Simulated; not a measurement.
I need energies of removing a hydrogen of B2FH3O, SMILES OBBF. Use the program, Python API. Level of theory (for the species named): r2scan0, def2-SVPD basis, multiplicity 1.

```xyz
7

O    -0.7555    1.1160   -0.8477
B    -0.0206    0.6050    0.2385
B     0.6042   -0.9087    0.1011
F     0.4952   -1.6858   -1.0809
H    -1.7350    0.8884   -0.6767
H     0.1673    1.2652    1.2127
H     1.3055   -1.3481    1.0074
```

`bde_b2fh3o.py`
```python
# -*- coding: utf-8 -*-
import dft as az
from ase import Atoms


def energy(molecule, charge=0, unpaired=0):
    calc = molecule.calculation().basis(gaussian="def2-SVPD").functional("r2scan0")
    if charge:
        calc = calc.charge(charge)
    if unpaired:
        calc = calc.spin("collinear", total=unpaired)
    return calc.run().report["free_energy_ev"]

def without(molecule, index):
    rest = az.Crystal.molecule()
    for i, site in enumerate(molecule.cartesian_sites):
        if i != index:
            rest = rest.atom(site.symbol, site.position_ang)
    return rest


def main():
    atoms = Atoms(["O", "B", "B", "F", "H", "H", "H"], positions=[
        (-0.7555, 1.116, -0.8477),
        (-0.0206, 0.605, 0.2385),
        (0.6042, -0.9087, 0.1011),
        (0.4952, -1.6858, -1.0809),
        (-1.735, 0.8884, -0.6767),
        (0.1673, 1.2652, 1.2127),
        (1.3055, -1.3481, 1.0074),
    ])
    molecule = az.Crystal.molecule_from_ase(atoms)

    whole = energy(molecule, 0)
    hydrogen = energy(az.Crystal.molecule().atom("H", (0, 0, 0)), 0, 1)
    print(f"E(molecule) = {whole:.5f} eV, E(H) = {hydrogen:.5f} eV")
    for index in [4, 5, 6]:
        radical = energy(without(molecule, index), 0, 1)
        print(f"H{index}: homolysis {96.485332 * (radical + hydrogen - whole):.1f} kJ/mol")
        anion = energy(without(molecule, index), -1)
        print(f"H{index}: loss of a proton {96.485332 * (anion - whole):.1f} kJ/mol")


if __name__ == "__main__":
    main()
```

```console
$ python bde_b2fh3o.py
E(molecule) = -6157.44251 eV, E(H) = -13.58464 eV
H4: homolysis 358.5 kJ/mol
H4: loss of a proton 1450.6 kJ/mol
H5: homolysis 417.9 kJ/mol
H5: loss of a proton 1702.8 kJ/mol
H6: homolysis 425.0 kJ/mol
H6: loss of a proton 1713.1 kJ/mol
```

Caveats:
- Total energies depend on the basis set; only differences at equal settings carry meaning.
- The geometry is a force-field or estimated start, not a minimum of this method, and the basis set is short of its limit. All parts are taken at fixed geometry, without zero-point energy.
- The whole script took 79 s on 1 thread of Arm Neoverse V2, with other jobs on the host, peak memory 0.38 GiB.
